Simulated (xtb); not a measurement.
**C2H7BrGe (GeHMe2Br): levels of theory compared**

We compute a comparison of 3 runs (GFN2-xTB, GFN0-xTB, GFN1-xTB) of C2H7BrGe (GeHMe2Br). 

Program for the calculation: xtb 6.7.1.

**1. Starting point**

The species is C2H7BrGe (11 atoms), meant as a singlet with charge 0. SMILES: `[H][Ge]([CH3])([CH3])[Br]`. The C3–H6 distance was set to 1.633 Å, away from the relaxed value. At this shape the atoms don't form one bonded unit as the SMILES string has it.

Bond lengths: Ge1–C3 1.979 Å, Ge1–C7 1.979 Å, Ge1–Br11 2.299 Å, Ge1–H2 1.524 Å, C3–H4 1.087 Å, C3–H5 1.086 Å, C7–H8 1.088 Å, C7–H9 1.088 Å, C7–H10 1.086 Å. Some angles: C3–Ge1–C7 114.6°, C3–Ge1–Br11 106.7°, C7–Ge1–Br11 106.7°, Ge1–C3–H4 111.0°, Ge1–C3–H5 110.5°, H2–Ge1–C3 112.0°, H2–Ge1–C7 112.2°, H2–Ge1–Br11 103.7°, Ge1–C7–H8 111.0°, Ge1–C7–H9 110.1°. A long bond or contact: C3–H6 1.633 Å.

**2. Energy and gradient at GFN2-xTB (run 1)**

struc.xyz

```xyz
11
GeHMe2Br
Ge    -0.25183100    -0.44797800     1.03209000
H     -0.32420100    -0.57435800     2.54936000
C      1.60758900    -0.57132800     0.36532000
H      2.06591900    -1.51262800     0.65875000
H      2.20822900     0.24180200     0.76142000
H      1.62538000    -0.48077000    -1.26487000
C     -1.26410100     1.11580200     0.36347000
H     -2.29360100     1.09264200     0.71358000
H     -1.27528100     1.11581200    -0.72492000
H     -0.80591100     2.03959200     0.70268000
Br    -1.35151100    -2.32047800     0.27742000
```

The run is started by

```sh
$ xtb struc.xyz --chrg 0 --grad --parallel 1 > xtb.out 2> xtb.err
```

Log:

```text
* xtb version 6.7.1
[...]
          :  # basis functions                  35          :
[...]
          :  # electrons                        26          :
[...]
          :  Hamiltonian                  GFN2-xTB          :
[...]
          :  net charge                          0          :
          :  unpaired electrons                  0          :
[...]
   *** convergence criteria satisfied after 15 iterations ***
[...]
         ::                     SUMMARY                     ::
         :::::::::::::::::::::::::::::::::::::::::::::::::::::
         :: total energy             -13.836990637871 Eh    ::
         :: gradient norm              0.097941262895 Eh/a0 ::
         :: HOMO-LUMO gap              4.646137448454 eV    ::
         ::.................................................::
         :: SCC energy               -13.944934208690 Eh    ::
         :: -> isotropic ES            0.000936155325 Eh    ::
         :: -> anisotropic ES          0.001043690954 Eh    ::
         :: -> anisotropic XC         -0.005554287055 Eh    ::
         :: -> dispersion             -0.007176657492 Eh    ::
         :: repulsion energy           0.107943570819 Eh    ::
         :: add. restraining           0.000000000000 Eh    ::
         :: total charge               0.000000000000 e     ::
         :::::::::::::::::::::::::::::::::::::::::::::::::::::
[...]
        13        2.0000           -0.4090521             -11.1309 (HOMO)
        14                         -0.2383097              -6.4847 (LUMO)
[...]
     #   Z          covCN         q      C6AA      α(0)
     1  32 Ge       3.543     0.210   168.891    23.404
     2   1 H        0.932    -0.028     3.587     2.961
     3   6 C        2.794    -0.103    30.568     9.057
     4   1 H        0.925     0.064     2.158     2.297
     5   1 H        0.925     0.051     2.310     2.377
     6   1 H        0.058     0.004     7.422     4.981
     7   6 C        3.660    -0.141    23.541     6.962
     8   1 H        0.925     0.053     2.286     2.364
     9   1 H        0.925     0.054     2.271     2.357
    10   1 H        0.925     0.040     2.455     2.450
    11  35 Br       0.841    -0.203   190.447    22.250
[...]
          | TOTAL ENERGY              -13.836990637871 Eh   |
          | GRADIENT NORM               0.097941262895 Eh/α |
          | HOMO-LUMO GAP               4.646137448454 eV   |
           -------------------------------------------------
[...]
```

Standard error:

```text
normal termination of xtb
```

It took 0.03 s on 1 thread of Intel Xeon 6975P-C (Granite Rapids), shared host.

**3. Energy and forces at GFN0-xTB (run 2)**

geom.xyz

```xyz
11
C2H7BrGe
Ge    -0.251831    -0.447978     1.032090
H     -0.324201    -0.574358     2.549360
C      1.607589    -0.571328     0.365320
H      2.065919    -1.512628     0.658750
H      2.208229     0.241802     0.761420
H      1.625380    -0.480770    -1.264870
C     -1.264101     1.115802     0.363470
H     -2.293601     1.092642     0.713580
H     -1.275281     1.115812    -0.724920
H     -0.805911     2.039592     0.702680
Br    -1.351511    -2.320478     0.277420
```

The run is started by

```sh
$ xtb geom.xyz -c 0 --grad --json --gfn 0 --parallel 1 > run.log 2> xtb.err
```

Log:

```text
* xtb version 6.7.1
[...]
          :  # basis functions                  42          :
[...]
          :  # electrons                        26          :
[...]
 Zeroth order Hamiltonian       ...        0 min,  0.000 sec (  9.893%)
[...]
         ::                     SUMMARY                     ::
         :::::::::::::::::::::::::::::::::::::::::::::::::::::
         :: total energy             -13.814631487483 Eh    ::
         :: gradient norm              0.082816633261 Eh/a0 ::
         :: HOMO-LUMO gap              4.103091679221 eV    ::
         ::.................................................::
         :: H0 energy                -13.794532098661 Eh    ::
         :: repulsion energy           0.124448149027 Eh    ::
         :: electrostat energy        -0.141584338955 Eh    ::
         :: -> Gsolv                   0.000000000000 Eh    ::
         ::    -> Gsasa                0.000000000000 Eh    ::
         ::    -> Gshift               0.000000000000 Eh    ::
         :: dispersion energy         -0.002963198894 Eh    ::
         :: short-range corr.          0.000000000000 Eh    ::
         :: add. restraining           0.000000000000 Eh    ::
         :: total charge               0.000000000000 e     ::
         :::::::::::::::::::::::::::::::::::::::::::::::::::::
[...]
        13        2.0000           -0.4221036             -11.4860 (HOMO)
        14                         -0.2713177              -7.3829 (LUMO)
[...]
     #   Z          covCN         q      C6AA      α(0)
     1  32 Ge       3.543     0.697   173.742    23.581
     2   1 H        0.932    -0.100     5.545     3.682
     3   6 C        2.794    -0.655    53.200    11.910
     4   1 H        0.925     0.212     1.038     1.593
     5   1 H        0.925     0.198     1.111     1.648
     6   1 H        0.058     0.095     4.563     3.905
     7   6 C        3.660    -0.699    43.691     9.590
     8   1 H        0.925     0.197     1.113     1.650
     9   1 H        0.925     0.202     1.089     1.632
    10   1 H        0.925     0.185     1.176     1.696
    11  35 Br       0.841    -0.332   189.702    22.221
[...]
          | TOTAL ENERGY              -13.814631487483 Eh   |
          | GRADIENT NORM               0.082816633261 Eh/α |
          | HOMO-LUMO GAP               4.103091679221 eV   |
           -------------------------------------------------
[...]
```

Standard error:

```text
normal termination of xtb
```

It took 0.026 s on 1 thread of Intel Xeon 6975P-C (Granite Rapids), shared host.

**4. Energy and gradient at GFN1-xTB (run 3)**

geom.xyz

```xyz
11
GeHMe2Br
Ge    -0.25183100    -0.44797800     1.03209000
H     -0.32420100    -0.57435800     2.54936000
C      1.60758900    -0.57132800     0.36532000
H      2.06591900    -1.51262800     0.65875000
H      2.20822900     0.24180200     0.76142000
H      1.62538000    -0.48077000    -1.26487000
C     -1.26410100     1.11580200     0.36347000
H     -2.29360100     1.09264200     0.71358000
H     -1.27528100     1.11581200    -0.72492000
H     -0.80591100     2.03959200     0.70268000
Br    -1.35151100    -2.32047800     0.27742000
```

The run is started by

```sh
$ xtb geom.xyz --gfn1 --grad > xtb.out 2> xtb.err
```

Log:

```text
* xtb version 6.7.1
[...]
          :  # basis functions                  42          :
[...]
          :  # electrons                        26          :
[...]
          :  Hamiltonian                  GFN1-xTB          :
[...]
          :  net charge                          0          :
          :  unpaired electrons                  0          :
[...]
   *** convergence criteria satisfied after 12 iterations ***
[...]
         ::                     SUMMARY                     ::
         :::::::::::::::::::::::::::::::::::::::::::::::::::::
         :: total energy             -13.531185419233 Eh    ::
         :: gradient norm              0.105411794606 Eh/a0 ::
         :: HOMO-LUMO gap              5.379452657137 eV    ::
         ::.................................................::
         :: SCC energy               -13.641317767193 Eh    ::
         :: -> electrostatic           0.008144401038 Eh    ::
         :: repulsion energy           0.114349557515 Eh    ::
         :: dispersion energy         -0.004217209554 Eh    ::
         :: halogen bond corr.         0.000000000000 Eh    ::
         :: add. restraining           0.000000000000 Eh    ::
         :: total charge               0.000000000000 e     ::
         :::::::::::::::::::::::::::::::::::::::::::::::::::::
[...]
        13        2.0000           -0.4318952             -11.7525 (HOMO)
        14                         -0.2342040              -6.3730 (LUMO)
[...]
     #   Z sym  total        # sym  WBO       # sym  WBO       # sym  WBO
 ---------------------------------------------------------------------------
     1  32 Ge   4.439 --    11 Br   1.326     3 C    1.012     7 C    0.970
                             2 H    0.902     6 H    0.110
     2   1 H    0.998 --     1 Ge   0.902
     3   6 C    3.943 --     1 Ge   1.012     5 H    0.977     4 H    0.973
                             6 H    0.867
     4   1 H    1.009 --     3 C    0.973
     5   1 H    1.010 --     3 C    0.977
     6   1 H    0.997 --     3 C    0.867     1 Ge   0.110
     7   6 C    3.978 --     1 Ge   0.970    10 H    0.968     8 H    0.964
                             9 H    0.959
     8   1 H    1.001 --     7 C    0.964
     9   1 H    1.002 --     7 C    0.959
    10   1 H    1.002 --     7 C    0.968
[...]
          | TOTAL ENERGY              -13.531185419233 Eh   |
          | GRADIENT NORM               0.105411794606 Eh/α |
          | HOMO-LUMO GAP               5.379452657137 eV   |
           -------------------------------------------------
[...]
```

Standard error:

```text
normal termination of xtb
```

Run time: 0.03 s. Hardware: 1 thread of Intel Xeon 6975P-C (Granite Rapids), shared host.

**5. Overview of the runs**

```
run     level  energy (Eh)  dipole moment (D)  HOMO energy (eV)  LUMO energy (eV)  wall time
  1  GFN2-xTB   -13.836991               6.05            -11.13             -6.48     0.03 s
  2  GFN0-xTB   -13.814631               2.93            -11.49             -7.38    0.026 s
  3  GFN1-xTB   -13.531185               3.03            -11.75             -6.37     0.03 s
```

**6. Outcome**

| quantity | value |
| --- | --- |
| run 3: total energy | -13.53119 Eh |
| run 3: dipole moment | 3.03 D |
| run 3: HOMO energy | -11.75 eV |
| run 3: LUMO energy | -6.37 eV |
| run 3: HOMO–LUMO gap | 5.38 eV |
| run 3: dispersion energy | -11.07 kJ/mol |
| run 3: largest force on an atom | 4.254 eV/Å |

The dipole moment runs from 2.93 D (GFN0-xTB) to 6.05 D (GFN2-xTB). The HOMO–LUMO gap runs from 4.10 eV (GFN0-xTB) to 5.38 eV (GFN1-xTB). All runs together took 0.086 s, the longest 0.03 s.
